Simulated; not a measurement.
**CaC2: what a guessed cell relaxes into**

Computed with an electronic-structure code (DFT PBE, scalar-relativistic, plane waves, PAW, unless a step's input says otherwise).

### 1 The starting structure

The structure is cubic, space group Fd-3m (No. 227). Conventional cell: a = 7.218 Å, b = 7.218 Å, c = 7.218 Å, α = 90.00°, β = 90.00°, γ = 90.00°. Ca (site symmetry -43m) is surrounded by 12 C at 2.99 Å and 4 Ca at 3.13 Å. C (site symmetry -3m) is surrounded by 6 C at 2.55 Å and 6 Ca at 2.99 Å.

Structure file:

```
CELL_PARAMETERS angstrom
0.00000 3.60887 3.60887
3.60887 0.00000 3.60887
3.60887 3.60887 0.00000
ATOMIC_POSITIONS crystal
Ca 0.00000 0.00000 0.00000
Ca 0.25000 0.25000 0.25000
C 0.62500 0.62500 0.62500
C 0.12500 0.62500 0.62500
C 0.62500 0.62500 0.12500
C 0.62500 0.12500 0.62500
```

A structure generator made this guess: species swapped into a database cell of DyPt2 (Fd-3m, No. 227), with Ca on the Dy sites and C on the Pt sites. Its size is a rough estimate.

### 2 Probe: one point on a coarse mesh

Input file input.yaml:

```yaml
crystal:
  lattice:
    - [0.0, 3.60886692, 3.60886692]
    - [3.60886692, 0.0, 3.60886692]
    - [3.60886692, 3.60886692, 0.0]
  atoms:
    - { symbol: Ca, position: [0.0, 0.0, 0.0] }
    - { symbol: Ca, position: [0.25, 0.25, 0.25] }
    - { symbol: C, position: [0.625, 0.625, 0.625] }
    - { symbol: C, position: [0.125, 0.625, 0.625] }
    - { symbol: C, position: [0.625, 0.625, 0.125] }
    - { symbol: C, position: [0.625, 0.125, 0.625] }
basis:
  ecutwfc: 420
kpoints:
  mp_grid: { grid: [4, 4, 4] }
hamiltonian:
  xc: pbe
scf:
  occupations: { method: gaussian, width: 0.1 }
  lower_state_search: "off"
output:
  forces: true
  stress: true
  eigenvalues: true
```

On the command line:

```
> dft run input.yaml --threads 1 --pin off --max-ram 2048MiB --backend cpu --events-out ev --progress --plain --runs-dir out
```

**Question.** How long does this run take on 1 thread of Arm Neoverse V1, shared host, and how much memory does it need?

About 1.6 s, with a peak of 0.31 GiB.
